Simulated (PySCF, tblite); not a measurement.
# C5H9PS: deprotonation, part 2 of 4

tblite 0.8.0 and PySCF 2.14.0. Atoms count from 0.

## 10. Single point (C₅H₉PS): PBE0-D3(BJ)/ma-def2-SVP in acetonitrile

Geometry: GFN2-xTB.

Job settings and geometry (Å):

```
{"job": {"kind": "sp", "xc": "PBE0", "basis": "ma-def2-SVP", "d3": "d3bj", "grid": 2, "solvent": "acetonitrile"}, "charge": 0, "multiplicity": 1}
C      2.576158    -0.384142     0.015762
C      1.426004    -0.115614     0.607669
P     -0.038280     0.318247    -0.386754
C     -0.609289     1.888876     0.388402
S      0.233349     0.394548    -2.301037
C     -1.268796    -0.893742     0.194775
C     -1.876732    -1.689909    -0.666487
H      2.653021    -0.335185    -1.061064
H      3.466743    -0.652176     0.561091
H      1.294037    -0.152853     1.681433
H     -1.530990     2.194830    -0.106001
H      0.152028     2.649656     0.218208
H     -0.782418     1.766382     1.455653
H     -1.452545    -0.928866     1.261021
H     -2.604037    -2.427951    -0.369262
H     -1.653450    -1.614212    -1.720990
```

Log:

```text
final grid: 128064 points
cycle   1  E = -934.6289331924  dE = -2.133e-03  |g| = 4.480e-02  |ddm| = 9.978e-01
cycle   2  E = -934.6283547693  dE =  5.784e-04  |g| = 6.479e-02  |ddm| = 2.612e-01
cycle   3  E = -934.6295853112  dE = -1.231e-03  |g| = 8.851e-03  |ddm| = 1.183e-01
cycle   4  E = -934.6296056311  dE = -2.032e-05  |g| = 2.502e-03  |ddm| = 2.050e-02
cycle   5  E = -934.6296074129  dE = -1.782e-06  |g| = 7.107e-04  |ddm| = 7.545e-03
cycle   6  E = -934.6296075631  dE = -1.502e-07  |g| = 2.077e-04  |ddm| = 3.289e-03
cycle   7  E = -934.6296075765  dE = -1.334e-08  |g| = 2.513e-05  |ddm| = 7.056e-04
cycle   8  E = -934.6296075766  dE = -1.958e-10  |g| = 1.158e-05  |ddm| = 8.191e-05
converged SCF energy = -934.6296075766
```

Wall time 28 s (1 thread of Intel Xeon at 2.50GHz, shared host); peak memory 0.79 GiB.

## 11. Single point (C5H8PS−, C=CP(=C)([S-])C=C): PBE0-D3(BJ)/ma-def2-SVP in acetonitrile

Geometry: GFN2-xTB.

Job settings and geometry (Å):

```
{"job": {"kind": "sp", "xc": "PBE0", "basis": "ma-def2-SVP", "d3": "d3bj", "grid": 2, "solvent": "acetonitrile"}, "charge": -1, "multiplicity": 1}
C      2.648121    -0.318779     0.029445
C      1.418125    -0.388375     0.520169
P     -0.039313     0.387688    -0.311673
C     -0.640933     1.870070     0.336859
S      0.227951     0.359019    -2.247879
C     -1.288073    -0.835998     0.231052
C     -1.878504    -1.659711    -0.615042
H      2.802912    -0.002863    -0.990813
H      3.527077    -0.603397     0.593771
H      1.247599    -0.687573     1.553652
H     -0.008859     2.697518     0.004181
H     -0.699918     1.838946     1.429754
H     -1.565999    -0.805010     1.280218
H     -2.651289    -2.359919    -0.323214
H     -1.591930    -1.652576    -1.655884
```

Log:

```text
final grid: 122688 points
cycle   1  E = -934.0954604219  dE = -5.161e-03  |g| = 5.721e-02  |ddm| = 2.906e+00
cycle   2  E = -934.0950398805  dE =  4.205e-04  |g| = 7.210e-02  |ddm| = 3.704e-01
cycle   3  E = -934.0965740999  dE = -1.534e-03  |g| = 1.174e-02  |ddm| = 1.240e-01
cycle   4  E = -934.0966135722  dE = -3.947e-05  |g| = 2.994e-03  |ddm| = 3.337e-02
cycle   5  E = -934.0966168812  dE = -3.309e-06  |g| = 1.590e-03  |ddm| = 1.714e-02
cycle   6  E = -934.0966176209  dE = -7.397e-07  |g| = 6.241e-04  |ddm| = 6.761e-03
cycle   7  E = -934.0966177537  dE = -1.328e-07  |g| = 8.939e-05  |ddm| = 2.294e-03
cycle   8  E = -934.0966177570  dE = -3.351e-09  |g| = 4.855e-05  |ddm| = 5.899e-04
converged SCF energy = -934.0966177570
```

It took 21 s on 1 thread of Intel Xeon at 2.50GHz, shared host; peak memory 0.75 GiB.

## 12. Geometry optimisation with GFN2-xTB

This step treats C₅H₈PS−, `C=C=[P@@](C)([S-])C=C`.

Job settings and geometry (Å):

```
{"job": {"kind": "relax", "xc": "GFN2-xTB", "basis": "xTB"}, "charge": -1, "multiplicity": 1}
C      2.592400    -0.390300     0.010500
C      1.415300    -0.107000     0.584700
P     -0.020800     0.310600    -0.383600
C     -0.611800     1.903500     0.367800
S      0.230100     0.390700    -2.289700
C     -1.279800    -0.895500     0.186000
C     -1.876300    -1.684100    -0.677500
H      2.664500    -0.326200    -1.056000
H      3.475800    -0.659000     0.559900
H     -1.540300     2.192200    -0.100700
H      0.145100     2.645700     0.211300
H     -0.790900     1.759700     1.455500
H     -1.463700    -0.926500     1.277600
H     -2.596600    -2.429900    -0.378100
H     -1.660900    -1.597300    -1.720500
```

Log:

```text
step      E/eV     max force
  0    -562.23022    2.180
  1    -562.40864    1.536
  2    -562.49403    0.902
  3    -562.53530    0.514
  4    -562.55109    0.365
  5    -562.55830    0.255
  6    -562.56524    0.271
  7    -562.57364    0.325
  8    -562.58090    0.226
  9    -562.58609    0.197
 10    -562.58967    0.183
 11    -562.59174    0.108
 12    -562.59299    0.100
 13    -562.59404    0.104
 14    -562.59521    0.114
 15    -562.59666    0.154
 16    -562.59814    0.155
 17    -562.59939    0.117
 18    -562.60061    0.084
 19    -562.60216    0.122
 20    -562.60394    0.140
 21    -562.60549    0.118
 22    -562.60643    0.065
 23    -562.60697    0.061
 24    -562.60756    0.080
 25    -562.60831    0.074
 26    -562.60897    0.054
 27    -562.60941    0.042
 28    -562.60970    0.040
 29    -562.60999    0.050
 30    -562.61038    0.051
 31    -562.61078    0.042
 32    -562.61107    0.040
 33    -562.61129    0.040
 34    -562.61152    0.037
 35    -562.61183    0.044
 36    -562.61215    0.043
 37    -562.61237    0.033
 38    -562.61252    0.030
 39    -562.61269    0.035
 40    -562.61301    0.047
 41    -562.61349    0.056
 42    -562.61395    0.046
 43    -562.61421    0.035
 44    -562.61436    0.032
 45    -562.61448    0.028
 46    -562.61466    0.035
 47    -562.61487    0.036
 48    -562.61508    0.042
 49    -562.61529    0.045
 50    -562.61556    0.043
 51    -562.61592    0.050
 52    -562.61625    0.045
 53    -562.61645    0.030
 54    -562.61656    0.025
 55    -562.61666    0.022
 56    -562.61678    0.034
 57    -562.61692    0.037
 58    -562.61704    0.027
 59    -562.61712    0.024
 60    -562.61718    0.019
 61    -562.61725    0.026
 62    -562.61731    0.026
 63    -562.61737    0.021
 64    -562.61746    0.022
 65    -562.61757    0.028
 66    -562.61770    0.032
 67    -562.61784    0.036
 68    -562.61800    0.039
 69    -562.61816    0.033
 70    -562.61826    0.021
 71    -562.61831    0.014
 72    -562.61834    0.016
 73    -562.61837    0.015
 74    -562.61841    0.017
 75    -562.61847    0.018
 76    -562.61853    0.018
 77    -562.61859    0.020
 78    -562.61866    0.019
 79    -562.61875    0.028
 80    -562.61885    0.025
 81    -562.61892    0.015
 82    -562.61894    0.010
 83    -562.61895    0.010
 84    -562.61896    0.010
```

Relaxation path: (not every step is listed)

| step | energy from step 0 (eV) | largest force (eV/Å) |
| --- | --- | --- |
| 0 | 0.0000 | 2.1798 |
| 1 | -0.1784 | 1.5358 |
| 2 | -0.2638 | 0.9021 |
| 3 | -0.3051 | 0.5144 |
| 4 | -0.3209 | 0.3653 |
| 5 | -0.3281 | 0.2548 |
| 6 | -0.3350 | 0.2710 |
| 7 | -0.3434 | 0.3249 |
| 8 | -0.3507 | 0.2263 |
| 15 | -0.3664 | 0.1544 |
| 22 | -0.3762 | 0.0653 |
| 29 | -0.3798 | 0.0497 |
| 36 | -0.3819 | 0.0428 |
| 43 | -0.3840 | 0.0349 |
| 50 | -0.3853 | 0.0430 |
| 57 | -0.3867 | 0.0373 |
| 64 | -0.3872 | 0.0224 |
| 71 | -0.3881 | 0.0137 |
| 78 | -0.3884 | 0.0194 |
| 79 | -0.3885 | 0.0282 |
| 80 | -0.3886 | 0.0247 |
| 81 | -0.3887 | 0.0148 |
| 82 | -0.3887 | 0.0103 |
| 83 | -0.3887 | 0.0099 |
| 84 | -0.3887 | 0.0099 |

Distances of close pairs at the start and the end, largest changes first:

| bond | before (Å) | after (Å) | change (Å) |
| --- | --- | --- | --- |
| P2–S4 | 1.924 | 1.991 | +0.067 |
| C3–H11 | 1.112 | 1.088 | -0.023 |
| C5–H12 | 1.107 | 1.084 | -0.023 |
| C0–H7 | 1.071 | 1.093 | +0.022 |
| C3–H10 | 1.072 | 1.090 | +0.019 |
| C0–H8 | 1.074 | 1.090 | +0.016 |
| P2–C5 | 1.834 | 1.820 | -0.014 |
| C6–H14 | 1.069 | 1.080 | +0.012 |

The end geometry stands in the next job.

## 13. Infrared spectrum with GFN2-xTB

Job settings and geometry (Å):

```
{"job": {"kind": "ir", "xc": "GFN2-xTB", "basis": "xTB"}, "charge": -1, "multiplicity": 1}
C      2.616397    -0.375251     0.110098
C      1.440414    -0.055866     0.649557
P      0.080190     0.281652    -0.440712
C     -0.626988     1.818702     0.324339
S     -0.047592     0.490658    -2.416520
C     -1.162905    -0.912175     0.145552
C     -1.954736    -1.580346    -0.674544
H      2.860308    -0.469118    -0.951092
H      3.465344    -0.574517     0.764830
H     -1.608830     2.021105    -0.105502
H      0.039897     2.650956     0.097801
H     -0.697944     1.693600     1.403139
H     -1.152769    -1.084876     1.215823
H     -2.657684    -2.331810    -0.339483
H     -1.911163    -1.385995    -1.736123
```

Log:

```text
mode    cm-1     km/mol
  1      57.9      0.25
  2      88.8      9.08
  3     108.5      3.30
  4     141.3      0.54
  5     160.9      1.73
  6     204.8      9.38
  7     213.1      7.81
  8     229.4      0.63
  9     368.5      2.51
 10     379.7     12.03
 11     515.3     10.84
 12     542.8      3.78
 13     632.3      4.44
 14     692.6     17.61
 15     716.7    102.43
 16     733.1     51.76
 17     829.8     79.17
 18     844.5     91.36
 19     872.5     27.35
 20     885.0      8.84
 21     969.8     20.40
 22    1003.1     12.21
 23    1034.0     23.65
 24    1215.6     17.36
 25    1289.1      0.79
 26    1385.1      2.98
 27    1438.2      7.77
 28    1439.0     18.13
 29    1455.4      0.13
 30    1599.3     11.20
 31    1655.2     16.22
 32    2855.6     98.60
 33    2939.9    318.28
 34    2973.1     24.33
 35    2982.9     20.67
 36    2994.3     24.53
 37    3007.7     63.34
 38    3032.2    121.85
 39    3076.0     36.57
ZPE 284.489  H(298)-E 313.185  G(298)-E 193.337 kJ/mol  S 401.97 J/(mol K)
```

The strongest bands and the atoms that carry them (share of the mass-weighted mode):

| cm⁻¹ | km/mol | atoms |
| --- | --- | --- |
| 717 | 102.4 | P2 42 %, C3 31 % |
| 733 | 51.8 | P2 31 %, C1 20 %, H11 13 % |
| 830 | 79.2 | H10 37 %, H11 20 %, C3 16 %, P2 12 % |
| 844 | 91.4 | H9 32 %, H11 19 %, P2 16 %, C3 15 % |
| 2856 | 98.6 | H7 90 % |
| 2940 | 318.3 | H8 91 % |
| 3008 | 63.3 | H12 81 % |
| 3032 | 121.8 | H13 78 % |

## 14. Single point (C5H8PS−, C=C=[P@@](C)([S-])C=C): PBE0-D3(BJ)/ma-def2-SVP

Geometry: GFN2-xTB.

The job, as its differences from that of step 13:

```diff
@@ -1,2 +1,2 @@
-{"job": {"kind": "ir", "xc": "GFN2-xTB", "basis": "xTB"}, "charge": -1, "multiplicity": 1}
+{"job": {"kind": "sp", "xc": "PBE0", "basis": "ma-def2-SVP", "d3": "d3bj", "grid": 2}, "charge": -1, "multiplicity": 1}
 C      2.616397    -0.375251     0.110098
```

Log:

```text
coarse grid: 13640 points
cycle   1  E = -933.8037202446  dE =  7.193e-01  |g| = 5.511e-01  |ddm| = 5.684e+00
cycle   2  E = -933.7749792695  dE =  2.874e-02  |g| = 6.493e-01  |ddm| = 7.929e+00
cycle   3  E = -933.9027583137  dE = -1.278e-01  |g| = 1.222e-01  |ddm| = 5.972e+00
cycle   4  E = -933.9066668103  dE = -3.908e-03  |g| = 3.865e-02  |ddm| = 4.479e-01
cycle   5  E = -933.9069925094  dE = -3.257e-04  |g| = 1.883e-02  |ddm| = 1.290e-01
cycle   6  E = -933.9070955727  dE = -1.031e-04  |g| = 2.385e-03  |ddm| = 4.031e-02
cycle   7  E = -933.9070967641  dE = -1.191e-06  |g| = 1.193e-03  |ddm| = 1.257e-02
final grid: 122688 points
cycle   8  E = -934.0098398851  dE = -1.992e-05  |g| = 8.929e-03  |ddm| = 1.131e-01
cycle   9  E = -934.0098167962  dE =  2.309e-05  |g| = 1.233e-02  |ddm| = 5.468e-02
cycle  10  E = -934.0098616930  dE = -4.490e-05  |g| = 2.107e-03  |ddm| = 4.009e-02
cycle  11  E = -934.0098629614  dE = -1.268e-06  |g| = 2.833e-04  |ddm| = 4.929e-03
cycle  12  E = -934.0098629828  dE = -2.143e-08  |g| = 1.131e-04  |ddm| = 1.385e-03
cycle  13  E = -934.0098629864  dE = -3.633e-09  |g| = 2.557e-05  |ddm| = 4.155e-04
converged SCF energy = -934.0098629864
```

Run time: 18 s. Hardware: 1 thread of Intel Xeon at 2.50GHz, shared host; peak memory 0.62 GiB.

## 15. Single point (C5H8PS−, C=C=[P@@](C)([S-])C=C): PBE0-D3(BJ)/ma-def2-SVP in N,N-dimethylformamide

Geometry: GFN2-xTB.

The job, as its differences from that of step 14:

```diff
@@ -1,2 +1,2 @@
-{"job": {"kind": "sp", "xc": "PBE0", "basis": "ma-def2-SVP", "d3": "d3bj", "grid": 2}, "charge": -1, "multiplicity": 1}
+{"job": {"kind": "sp", "xc": "PBE0", "basis": "ma-def2-SVP", "d3": "d3bj", "grid": 2, "solvent": "N,N-dimethylformamide"}, "charge": -1, "multiplicity": 1}
 C      2.616397    -0.375251     0.110098
```

Log:

```text
final grid: 122688 points
cycle   1  E = -934.0969188788  dE = -3.367e-03  |g| = 4.828e-02  |ddm| = 2.669e+00
cycle   2  E = -934.0963549531  dE =  5.639e-04  |g| = 6.783e-02  |ddm| = 3.486e-01
cycle   3  E = -934.0976809516  dE = -1.326e-03  |g| = 1.136e-02  |ddm| = 1.184e-01
cycle   4  E = -934.0977164213  dE = -3.547e-05  |g| = 2.299e-03  |ddm| = 2.880e-02
cycle   5  E = -934.0977182246  dE = -1.803e-06  |g| = 9.146e-04  |ddm| = 1.386e-02
cycle   6  E = -934.0977184946  dE = -2.699e-07  |g| = 3.135e-04  |ddm| = 4.747e-03
cycle   7  E = -934.0977185275  dE = -3.293e-08  |g| = 5.936e-05  |ddm| = 1.218e-03
cycle   8  E = -934.0977185288  dE = -1.292e-09  |g| = 3.069e-05  |ddm| = 2.927e-04
converged SCF energy = -934.0977185288
```

It took 20 s on 1 thread of Intel Xeon at 2.50GHz, shared host; peak memory 0.75 GiB.

## 16. Single point (C5H8PS−, C=C=[P@@](C)([S-])C=C): PBE0-D3(BJ)/ma-def2-SVP in acetonitrile

Geometry: GFN2-xTB.

The job, as its differences from that of step 15:

```diff
@@ -1,2 +1,2 @@
-{"job": {"kind": "sp", "xc": "PBE0", "basis": "ma-def2-SVP", "d3": "d3bj", "grid": 2, "solvent": "N,N-dimethylformamide"}, "charge": -1, "multiplicity": 1}
+{"job": {"kind": "sp", "xc": "PBE0", "basis": "ma-def2-SVP", "d3": "d3bj", "grid": 2, "solvent": "acetonitrile"}, "charge": -1, "multiplicity": 1}
 C      2.616397    -0.375251     0.110098
```

Log:

```text
final grid: 122688 points
cycle   1  E = -934.0967990542  dE = -3.355e-03  |g| = 4.822e-02  |ddm| = 2.666e+00
cycle   2  E = -934.0962359542  dE =  5.631e-04  |g| = 6.775e-02  |ddm| = 3.478e-01
cycle   3  E = -934.0975590071  dE = -1.323e-03  |g| = 1.135e-02  |ddm| = 1.183e-01
cycle   4  E = -934.0975944218  dE = -3.541e-05  |g| = 2.294e-03  |ddm| = 2.876e-02
cycle   5  E = -934.0975962157  dE = -1.794e-06  |g| = 9.125e-04  |ddm| = 1.380e-02
cycle   6  E = -934.0975964843  dE = -2.686e-07  |g| = 3.129e-04  |ddm| = 4.733e-03
cycle   7  E = -934.0975965171  dE = -3.280e-08  |g| = 5.928e-05  |ddm| = 1.216e-03
cycle   8  E = -934.0975965184  dE = -1.285e-09  |g| = 3.062e-05  |ddm| = 2.914e-04
converged SCF energy = -934.0975965184
```

Run time: 20 s. Hardware: 1 thread of Intel Xeon at 2.50GHz, shared host; peak memory 0.75 GiB.

## 17. Relaxing the molecule with GFN2-xTB

This step treats C₅H₈PS−, `[CH-]=C[P@@](C)(=S)C=C`.

Job settings and geometry (Å):

```
{"job": {"kind": "relax", "xc": "GFN2-xTB", "basis": "xTB"}, "charge": -1, "multiplicity": 1}
C      2.592400    -0.390300     0.010500
C      1.415300    -0.107000     0.584700
P     -0.020800     0.310600    -0.383600
C     -0.611800     1.903500     0.367800
S      0.230100     0.390700    -2.289700
C     -1.279800    -0.895500     0.186000
C     -1.876300    -1.684100    -0.677500
H      3.478200    -0.643200     0.566100
H      1.303000    -0.159700     1.680200
H     -1.540300     2.192200    -0.100700
H      0.145100     2.645700     0.211300
H     -0.790900     1.759700     1.455500
H     -1.463700    -0.926500     1.277600
H     -2.596600    -2.429900    -0.378100
H     -1.660900    -1.597300    -1.720500
```

Log:

```text
step      E/eV     max force
  0    -561.39004    2.152
  1    -561.53694    1.371
  2    -561.61235    0.718
  3    -561.65345    0.471
  4    -561.66461    0.187
  5    -561.66786    0.165
  6    -561.66994    0.142
  7    -561.67265    0.150
  8    -561.67526    0.144
  9    -561.67728    0.096
 10    -561.67878    0.081
 11    -561.67955    0.059
 12    -561.67984    0.036
 13    -561.67998    0.037
 14    -561.68015    0.039
 15    -561.68037    0.050
 16    -561.68062    0.053
 17    -561.68084    0.033
 18    -561.68099    0.031
 19    -561.68111    0.028
 20    -561.68123    0.034
 21    -561.68137    0.032
 22    -561.68148    0.029
 23    -561.68157    0.024
 24    -561.68165    0.026
 25    -561.68177    0.035
 26    -561.68193    0.036
 27    -561.68207    0.030
 28    -561.68216    0.020
 29    -561.68224    0.024
 30    -561.68234    0.033
 31    -561.68249    0.036
 32    -561.68265    0.034
 33    -561.68277    0.024
 34    -561.68284    0.024
 35    -561.68290    0.021
 36    -561.68296    0.023
 37    -561.68301    0.022
 38    -561.68305    0.017
 39    -561.68309    0.015
 40    -561.68314    0.019
 41    -561.68321    0.022
 42    -561.68326    0.016
 43    -561.68329    0.013
 44    -561.68332    0.012
 45    -561.68335    0.016
 46    -561.68339    0.020
 47    -561.68343    0.017
 48    -561.68347    0.016
 49    -561.68351    0.020
 50    -561.68358    0.031
 51    -561.68368    0.034
 52    -561.68378    0.026
 53    -561.68385    0.022
 54    -561.68392    0.020
 55    -561.68400    0.027
 56    -561.68410    0.029
 57    -561.68419    0.026
 58    -561.68424    0.014
 59    -561.68427    0.011
 60    -561.68429    0.009
```

Step by step: (not every step is listed)

| step | energy from step 0 (eV) | largest force (eV/Å) |
| --- | --- | --- |
| 0 | 0.0000 | 2.1518 |
| 1 | -0.1469 | 1.3715 |
| 2 | -0.2223 | 0.7183 |
| 3 | -0.2634 | 0.4710 |
| 4 | -0.2746 | 0.1873 |
| 5 | -0.2778 | 0.1649 |
| 6 | -0.2799 | 0.1420 |
| 7 | -0.2826 | 0.1502 |
| 8 | -0.2852 | 0.1445 |
| 12 | -0.2898 | 0.0360 |
| 16 | -0.2906 | 0.0526 |
| 20 | -0.2912 | 0.0338 |
| 24 | -0.2916 | 0.0264 |
| 28 | -0.2921 | 0.0200 |
| 32 | -0.2926 | 0.0343 |
| 36 | -0.2929 | 0.0226 |
| 40 | -0.2931 | 0.0193 |
| 44 | -0.2933 | 0.0124 |
| 48 | -0.2934 | 0.0156 |
| 52 | -0.2937 | 0.0256 |
| 55 | -0.2940 | 0.0267 |
| 56 | -0.2941 | 0.0286 |
| 57 | -0.2941 | 0.0255 |
| 58 | -0.2942 | 0.0143 |
| 59 | -0.2942 | 0.0108 |
| 60 | -0.2943 | 0.0092 |

Distances of close pairs at the start and the end, largest changes first:

| bond | before (Å) | after (Å) | change (Å) |
| --- | --- | --- | --- |
| C0–H7 | 1.076 | 1.111 | +0.035 |
| C3–H11 | 1.112 | 1.090 | -0.021 |
| P2–S4 | 1.924 | 1.945 | +0.021 |
| C5–H12 | 1.107 | 1.087 | -0.021 |
| C3–H10 | 1.072 | 1.091 | +0.019 |
| C5–C6 | 1.313 | 1.330 | +0.017 |
| P2–C5 | 1.834 | 1.818 | -0.016 |
| C1–P2 | 1.782 | 1.797 | +0.015 |

The final coordinates are the input of the step that follows.

## 18. Harmonic vibrations with GFN2-xTB

Job settings and geometry (Å):

```
{"job": {"kind": "ir", "xc": "GFN2-xTB", "basis": "xTB"}, "charge": -1, "multiplicity": 1}
C      2.618716    -0.289620    -0.037418
C      1.493579    -0.152268     0.658512
P      0.054017     0.228114    -0.347656
C     -0.577441     1.831492     0.370894
S      0.185157     0.383996    -2.281753
C     -1.304879    -0.865269     0.164756
C     -1.944608    -1.661530    -0.686594
H      3.524307    -0.446003     0.586829
H      1.249868    -0.214316     1.738816
H     -1.508539     2.113337    -0.120931
H      0.176434     2.596481     0.181053
H     -0.738270     1.742650     1.445800
H     -1.491788    -0.917334     1.234135
H     -2.689775    -2.380342    -0.376008
H     -1.723823    -1.600335    -1.740776
```

Log:

```text
mode    cm-1     km/mol
  1      53.1      4.22
  2      91.1      3.75
  3     134.1      2.95
  4     154.0      2.47
  5     163.2      0.39
  6     191.6      0.60
  7     218.1     12.14
  8     224.7      2.96
  9     356.0     34.33
 10     372.2     10.92
 11     496.1     34.33
 12     561.5     20.73
 13     586.9      3.40
 14     658.2     38.16
 15     698.6    104.02
 16     753.0     32.68
 17     808.7      4.08
 18     830.6     49.82
 19     839.7    111.27
 20     904.0      8.09
 21     965.3     22.38
 22     980.5      7.42
 23    1009.3    287.37
 24    1184.0     98.59
 25    1233.3     18.83
 26    1293.3      0.58
 27    1379.4     20.82
 28    1444.3      3.06
 29    1455.2      0.27
 30    1486.9    136.01
 31    1612.1    128.16
 32    2572.7    328.05
 33    2686.6   1400.41
 34    2968.0      4.53
 35    2975.7     77.62
 36    2982.6     47.98
 37    2983.8     23.98
 38    3044.3     76.04
 39    3092.5     48.70
ZPE 277.803  H(298)-E 306.627  G(298)-E 186.816 kJ/mol  S 401.85 J/(mol K)
```

The strongest bands and the atoms that carry them (share of the mass-weighted mode):

| cm⁻¹ | km/mol | atoms |
| --- | --- | --- |
| 699 | 104.0 | P2 41 %, C3 30 % |
| 840 | 111.3 | P2 20 %, H13 19 %, H11 16 % |
| 1009 | 287.4 | H7 41 %, H8 30 % |
| 1184 | 98.6 | H8 56 %, C1 15 %, H7 14 %, C0 13 % |
| 1487 | 136.0 | C1 46 %, C0 41 % |
| 1612 | 128.2 | C6 45 %, C5 41 % |
| 2573 | 328.1 | H8 92 % |
| 2687 | 1400.4 | H7 90 % |

## 19. Single point (C₅H₈PS−, [CH-]=C[P@@](C)(=S)C=C): PBE0-D3(BJ)/ma-def2-SVP

Geometry: GFN2-xTB.

The job, as its differences from that of step 18:

```diff
@@ -1,2 +1,2 @@
-{"job": {"kind": "ir", "xc": "GFN2-xTB", "basis": "xTB"}, "charge": -1, "multiplicity": 1}
+{"job": {"kind": "sp", "xc": "PBE0", "basis": "ma-def2-SVP", "d3": "d3bj", "grid": 2}, "charge": -1, "multiplicity": 1}
 C      2.618716    -0.289620    -0.037418
```

Log:

```text
coarse grid: 13640 points
cycle   1  E = -933.7433228795  dE =  7.873e-01  |g| = 6.127e-01  |ddm| = 5.859e+00
cycle   2  E = -932.7234684749  dE =  1.020e+00  |g| = 1.439e+00  |ddm| = 1.713e+02
cycle   3  E = -933.8102987571  dE = -1.087e+00  |g| = 4.283e-01  |ddm| = 1.696e+02
cycle   4  E = -933.8681088102  dE = -5.781e-02  |g| = 1.026e-01  |ddm| = 3.583e+00
cycle   5  E = -933.8727755513  dE = -4.667e-03  |g| = 5.016e-02  |ddm| = 3.423e+00
cycle   6  E = -933.8733497274  dE = -5.742e-04  |g| = 2.020e-02  |ddm| = 3.243e-01
cycle   7  E = -933.8734569885  dE = -1.073e-04  |g| = 5.417e-03  |ddm| = 1.511e-01
cycle   8  E = -933.8734648083  dE = -7.820e-06  |g| = 2.304e-03  |ddm| = 8.977e-02
final grid: 122688 points
cycle   9  E = -933.9766133550  dE = -1.782e-05  |g| = 9.956e-03  |ddm| = 1.585e-01
cycle  10  E = -933.9765814245  dE =  3.193e-05  |g| = 1.429e-02  |ddm| = 2.281e-01
cycle  11  E = -933.9766405666  dE = -5.914e-05  |g| = 2.553e-03  |ddm| = 9.262e-02
cycle  12  E = -933.9766424021  dE = -1.835e-06  |g| = 2.707e-04  |ddm| = 1.742e-02
cycle  13  E = -933.9766424186  dE = -1.655e-08  |g| = 1.310e-04  |ddm| = 7.809e-03
cycle  14  E = -933.9766424235  dE = -4.859e-09  |g| = 3.640e-05  |ddm| = 1.991e-03
converged SCF energy = -933.9766424235
```

Wall time 20 s (1 thread of Intel Xeon at 2.50GHz, shared host); peak memory 0.62 GiB.

[end of part 2 of 4]
